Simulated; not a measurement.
# CoAu3: the cost of one run

Method: DFT PBE, scalar-relativistic, plane waves, PAW.

1 further run of the same task is left out (it didn't finish).

## Step 1: The system as given

The structure is cubic, space group Pm-3n (No. 223). The conventional cell has a = 5.102 Å, b = 5.102 Å, c = 5.102 Å, α = 90.00°, β = 90.00°, γ = 90.00°. Around Co (site symmetry m-3) lie 12 Au at 2.85 Å. Around Au (site symmetry -4m2) lie 2 Au at 2.55 Å and 4 Co at 2.85 Å.

Coordinates:

```
CELL_PARAMETERS angstrom
5.10249 0.00000 0.00000
0.00000 5.10249 0.00000
0.00000 0.00000 5.10249
ATOMIC_POSITIONS crystal
Co 0.00000 0.00000 0.00000
Co 0.50000 0.50000 0.50000
Au 0.00000 0.50000 0.25000
Au 0.00000 0.50000 0.75000
Au 0.25000 0.00000 0.50000
Au 0.75000 0.00000 0.50000
Au 0.50000 0.75000 0.00000
Au 0.50000 0.25000 0.00000
```

(A quick probe on a coarse mesh, which set the mesh and smearing, is not shown.)

## Step 3: A loose first relaxation

File input.yaml:

```yaml
crystal:
  lattice:
    - [5.1024930938, 0.0, 0.0]
    - [0.0, 5.1024930938, 0.0]
    - [0.0, 0.0, 5.1024930938]
  atoms:
    - { symbol: Co, position: [0.0, 0.0, 0.0], spin: 2.13 }
    - { symbol: Co, position: [0.5, 0.5, 0.5], spin: 2.13 }
    - { symbol: Au, position: [0.0, 0.5, 0.25] }
    - { symbol: Au, position: [0.0, 0.5, 0.75] }
    - { symbol: Au, position: [0.25, 0.0, 0.5] }
    - { symbol: Au, position: [0.75, 0.0, 0.5] }
    - { symbol: Au, position: [0.5, 0.75, 0.0] }
    - { symbol: Au, position: [0.5, 0.25, 0.0] }
basis:
  ecutwfc: 420
kpoints:
  mp_grid: { grid: [4, 4, 4] }
hamiltonian:
  xc: pbe
scf:
  occupations: { method: gaussian, width: 0.1 }
  lower_state_search: "off"
output:
  forces: true
  stress: true
  eigenvalues: true
  populations: true
magnetization:
  spin_polarized: true
relax:
  adjacent_minimum: "off"
  f_tol: 0.04
  max_steps: 70
  cell: { stress_tol: 0.4 }
```

Launch:

```sh
$ dft run input.yaml --threads 1 --pin off --max-ram 2560MiB --backend cpu --events-out ev --progress --plain --runs-dir out
```

What time and memory should one allow on 1 thread of Arm Neoverse V1, shared host?

About 1.8 min, with a peak of 0.55 GiB.
